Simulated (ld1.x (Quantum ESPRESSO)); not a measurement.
**Hg, PAW: a sweep of the radius of the local potential**

Aim: generate and test one potential in full, then change the radius of the local potential and see what happens to hardness, ghosts and transferability.

Program: ld1.x (Quantum ESPRESSO) 7.5. Reference atom: LDA (PZ), scalar-relativistic, spherical and spin-unpolarised. All values are calculated.

1 further run of the same task is left out (it didn't finish).

**1. The atom and the settings**

Typed settings, in words:

```
element                 : mercury (Hg, Z = 80)
type                    : PAW
frozen core             : [Kr] 4d10
valence charge          : 34
reference configuration : 4f14 5s2 5p6 5d10 6s2 6p0
partial waves           : 5s (bound): rcut 1.25, rcutus 1.55 bohr; 6s (bound): rcut 1.25, rcutus 1.55 bohr; 5p (bound): rcut 1.35, rcutus 1.90 bohr; 6p (bound, empty): rcut 1.35, rcutus 1.90 bohr; 5d (bound): rcut 2.00, rcutus 2.10 bohr; 5d channel at -0.2 Ry: rcut 2.00, rcutus 2.10 bohr; 4f (bound): rcut 0.65, rcutus 0.85 bohr; 4f channel at -2.5 Ry: rcut 0.65, rcutus 0.85 bohr
local potential         : all-electron potential smoothed inside 1.02 bohr (lloc = -2)
core correction         : Bessel-smoothed model core inside 0.50 bohr
augmentation charge     : PSQ, inside the norm-conserving radii
```

**2. Generation of the first potential**

Input file Hg.in:

```
 &input
   title='Hg', zed=80., rel=1, dft='PZ', iswitch=3,
   config='[Xe] 4f14 5d10 6s2 6p0',
   nld=4, rlderiv=2.30, eminld=-11.0, emaxld=5.0, deld=0.04
 /
 &inputp
   pseudotype=3, lpaw=.true., tm=.true., lloc=-2, rcloc=1.02,
   nlcc=.true., new_core_ps=.true., rcore=0.50,
   which_augfun='PSQ', rmatch_augfun_nc=.true.,
   file_pseudopw='Hg.UPF', file_wfcaegen='ae.wfc', file_wfcncgen='nc.wfc', file_beta='beta', file_chi='chi', file_wfcusgen='us.wfc'
 /
8
5S  1  0   2.00   0.00  1.25  1.55  0.0
6S  2  0   2.00   0.00  1.25  1.55  0.0
5P  2  1   6.00   0.00  1.35  1.90  0.0
6P  3  1   0.00   0.00  1.35  1.90  0.0
5D  3  2  10.00   0.00  2.00  2.10  0.0
5D  3  2   0.00  -0.20  2.00  2.10  0.0
4F  4  3  14.00   0.00  0.65  0.85  0.0
4F  4  3   0.00  -2.50  0.65  0.85  0.0
 &test
   configts(1)='4f14 5s2 5p6 5d10 6s2 6p0'
 /
```

Command:

```sh
$ ld1.x < Hg.in > Hg.out
```

Output in Hg.out (without the banner and most projector matrices):

```text
     Program LD1 v.7.5
     --------------------------- All-electron run ----------------------------

     Hg
     scalar relativistic calculation

     atomic number is 80.00
     dft =PZ   lsd =0 sic =0 latt =0  beta=0.20 tr2=1.0E-14
     Exchange-correlation= PZ
                           (   1   1   0   0   0   0   0)
     mesh =1279 r(mesh) =  98.78773 a.u. xmin = -7.00 dx = 0.01250
     1 Ry =  13.60569312 eV, c = 137.03599908

     n l     nl                  e(Ry)          e(Ha)          e(eV)
     1 0     1S 1( 2.00)     -6109.3438     -3054.6719    -83121.8573
     2 0     2S 1( 2.00)     -1082.8652      -541.4326    -14733.1314
     2 1     2P 1( 6.00)      -934.0141      -467.0071    -12707.9094
     3 0     3S 1( 2.00)      -256.9428      -128.4714     -3495.8843
     3 1     3P 1( 6.00)      -213.9500      -106.9750     -2910.9376
     4 0     4S 1( 2.00)       -56.4439       -28.2220      -767.9587
     4 1     4P 1( 6.00)       -42.3466       -21.1733      -576.1554
     3 2     3D 1(10.00)      -168.6784       -84.3392     -2294.9862
     5 0     5S 1( 2.00)        -8.7140        -4.3570      -118.5599
     5 1     5P 1( 6.00)        -4.9068        -2.4534       -66.7598
     4 2     4D 1(10.00)       -25.6285       -12.8142      -348.6934
     4 3     4F 1(14.00)        -7.0805        -3.5402       -96.3346
     5 2     5D 1(10.00)        -0.7400        -0.3700       -10.0683
     6 0     6S 1( 2.00)        -0.5244        -0.2622        -7.1347
     6 1     6P 1( 0.00)        -0.0874        -0.0437        -1.1886

     final scf error:  6.5E-16 reached in  36 iterations

     Etot =  -39223.963748 Ry,  -19611.981874 Ha, -533669.213822 eV

     Ekin =   44033.292730 Ry,   22016.646365 Ha,  599103.468076 eV
     Encl =  -97747.049820 Ry,  -48873.524910 Ha,-1329916.363535 eV
     Eh   =   15209.031569 Ry,    7604.515785 Ha,  206929.416232 eV
     Exc  =    -719.238227 Ry,    -359.619113 Ha,   -9785.734594 eV

     normalization and overlap integrals

     s(1S/1S) =  1.000000  <r> =   0.0166  <r2> =    0.0004  r(max) =   0.0102
     s(2S/2S) =  1.000000  <r> =   0.0700  <r2> =    0.0058  r(max) =   0.0589
     s(2P/2P) =  1.000000  <r> =   0.0633  <r2> =    0.0049  r(max) =   0.0488
     s(3S/3S) =  1.000000  <r> =   0.1808  <r2> =    0.0374  r(max) =   0.1662
     s(3P/3P) =  1.000000  <r> =   0.1822  <r2> =    0.0385  r(max) =   0.1662
     s(4S/4S) =  1.000000  <r> =   0.3994  <r2> =    0.1801  r(max) =   0.3746
     s(4P/4P) =  1.000000  <r> =   0.4258  <r2> =    0.2060  r(max) =   0.3938
     s(3D/3D) =  1.000000  <r> =   0.1651  <r2> =    0.0319  r(max) =   0.1361
     s(5S/5S) =  1.000000  <r> =   0.9003  <r2> =    0.9094  r(max) =   0.8232
     s(5P/5P) =  1.000000  <r> =   1.0386  <r2> =    1.2205  r(max) =   0.9212
     s(4D/4D) =  1.000000  <r> =   0.4492  <r2> =    0.2331  r(max) =   0.4037
     s(4F/4F) =  1.000000  <r> =   0.4826  <r2> =    0.2811  r(max) =   0.3653
     s(5D/5D) =  1.000000  <r> =   1.5015  <r2> =    2.6971  r(max) =   1.1682
     s(6S/6S) =  1.000000  <r> =   2.6781  <r2> =    8.2407  r(max) =   2.2100
     s(6P/6P) =  1.000000  <r> =   4.3563  <r2> =   22.8163  r(max) =   3.2559

     ------------------------ End of All-electron run ------------------------

     --------------------- Generating PAW atomic setup --------------------

      Generating local potential from pseudized AE potential:
      Matching radius rcloc =   1.0200
      Enforcing V''(0)=0 (lloc=-2)

      Local pseudo, rcloc= 1.018 Estimated cut-off energy=    30.42 Ry

      Computing core charge for nlcc:

       r > 0.51 : true rho core
      Core charge pseudized with two Bessel functions
      Integrated core pseudo-charge :  27.31
      Wfc-us  5S rcutus= 1.557  Estimated cut-off energy=    23.45 Ry
      Wfc-us  6S rcutus= 1.557  Estimated cut-off energy=    47.39 Ry
      Wfc-us  5P rcutus= 1.902  Estimated cut-off energy=    24.44 Ry
      Wfc-us  6P rcutus= 1.902  Estimated cut-off energy=    45.51 Ry
      Wfc-us  5D rcutus= 2.102  Estimated cut-off energy=    26.77 Ry
      Wfc-us  5D rcutus= 2.102  Estimated cut-off energy=    32.41 Ry
      Wfc-us  4F rcutus= 0.855  Estimated cut-off energy=   222.35 Ry
      Wfc-us  4F rcutus= 0.855  Estimated cut-off energy=   354.07 Ry

     Required augmentation: PSQ   radius:    2.100000

     Q pseudized with Bessel functions
     Expected ecutrho=    1421.7363 due to l1=  2   l2=  3

     Estimated PAW energy =-1863.518812 Ryd

     The PAW screened D coefficients
    17.28744    10.95623     0.00000     0.00000     0.00000     0.00000
     0.00000     0.00000
    10.95623     5.96105     0.00000     0.00000     0.00000     0.00000
     0.00000     0.00000
     0.00000     0.00000    -0.34707     2.81301     0.00000     0.00000
     0.00000     0.00000
     0.00000     0.00000     2.81301     2.03325     0.00000     0.00000
     0.00000     0.00000
     0.00000     0.00000     0.00000     0.00000    -0.11291     0.00589
     0.00000     0.00000
     0.00000     0.00000     0.00000     0.00000     0.00589     0.04550
     0.00000     0.00000
     0.00000     0.00000     0.00000     0.00000     0.00000     0.00000
   -14.58173   -10.56934
     0.00000     0.00000     0.00000     0.00000     0.00000     0.00000
   -10.56934   -13.23158

     The PAW descreened D coefficients (US)
    -3.56241    -3.01856     0.00000     0.00000     0.00000     0.00000
     0.00000     0.00000
    -3.01856    -1.40718     0.00000     0.00000     0.00000     0.00000
     0.00000     0.00000
     0.00000     0.00000     4.09870     0.18557     0.00000     0.00000
     0.00000     0.00000
     0.00000     0.00000     0.18557   -21.95341     0.00000     0.00000
     0.00000     0.00000
     0.00000     0.00000     0.00000     0.00000     7.91793     4.46773
     0.00000     0.00000
     0.00000     0.00000     0.00000     0.00000     4.46773     2.58218
     0.00000     0.00000
     0.00000     0.00000     0.00000     0.00000     0.00000     0.00000
     3.83134    -2.00895
     0.00000     0.00000     0.00000     0.00000     0.00000     0.00000
    -2.00895   -10.40359

     ------------------- End of pseudopotential generation -------------------

     [... the all-electron block is printed once more ...]


     Computing logarithmic derivative in   2.30883
     Computing logarithmic derivative in   2.30883
     Computing the partial wave expansion
     R is outside the sphere for l=    0 j= 0.00
     R is outside the sphere for l=    0 j= 0.00
     R is outside the sphere for l=    1 j= 0.00
     R is outside the sphere for l=    1 j= 0.00
     R is outside the sphere for l=    2 j= 0.00
     R is outside the sphere for l=    2 j= 0.00
     R is outside the sphere for l=    3 j= 0.00
     R is outside the sphere for l=    3 j= 0.00

     ---------------------- Testing the pseudopotential ----------------------

     Hg
     scalar relativistic calculation

     atomic number is 80.00   valence charge is 34.00
     dft = SLA  PZ   NOGX NOGC   lsd =0 sic =0 latt =0  beta=0.20 tr2=1.0E-14
     mesh =1279 r(mesh) =  98.78773 xmin = -7.00 dx = 0.01250

     n l     nl             e AE (Ry)        e PS (Ry)    De AE-PS (Ry)
     4 3     4F   1(14.00)       -7.08046       -7.08053        0.00007
     1 0     5S   1( 2.00)       -8.71399       -8.71377       -0.00022
     2 1     5P   1( 6.00)       -4.90676       -4.90666       -0.00010
     3 2     5D   1(10.00)       -0.74000       -0.73997       -0.00003
     2 0     6S   1( 2.00)       -0.52439       -0.52439       -0.00000
     3 1     6P   1( 0.00)       -0.08736       -0.08707       -0.00029

     eps = 2.7E-15  iter = 12

     Etot =  -39223.963748 Ry,  -19611.981874 Ha, -533669.213822 eV
     Etotps = -1863.518967 Ry,    -931.759483 Ha,  -25354.467189 eV

     Ekin =    2000.219200 Ry,    1000.109600 Ha,   27214.368616 eV
     Encl =   -4274.069408 Ry,   -2137.034704 Ha,  -58151.676748 eV
     Ehrt =    1129.569189 Ry,     564.784594 Ha,   15368.571743 eV
     Ecxc =    -719.237948 Ry,    -359.618974 Ha,   -9785.730799 eV
     (Ecc =    -141.073396 Ry,     -70.536698 Ha,   -1919.401331 eV)

     ---------------------- End of pseudopotential test ----------------------
```

Run time: 1.2 s. Hardware: 1 thread, shared host. This counts the later configuration tests of the new file too.

All-electron and pseudo partial waves u(r) = r·R(r), from the program's wave files:

```csv
r (bohr),5d AE,5d PS
0.105,0.2972,0.0013
0.210,-0.1028,0.0102
0.315,-0.4269,0.0331
0.420,-0.3503,0.0743
0.525,-0.0678,0.1352
0.630,0.2464,0.2144
0.735,0.5104,0.3072
0.840,0.7001,0.4071
0.945,0.8194,0.5062
1.050,0.8810,0.5962
1.155,0.9002,0.6702
1.260,0.8897,0.7227
1.365,0.8596,0.7512
1.470,0.8176,0.7558
1.575,0.7690,0.7394
1.680,0.7173,0.7064
1.785,0.6651,0.6627
1.890,0.6140,0.6140
1.995,0.5649,0.5650
2.100,0.5185,0.5185
2.205,0.4749,0.4749
2.310,0.4344,0.4344
2.415,0.3969,0.3969
2.520,0.3624,0.3624
2.625,0.3306,0.3306
2.730,0.3015,0.3015
```

[end of part 1 of 2]
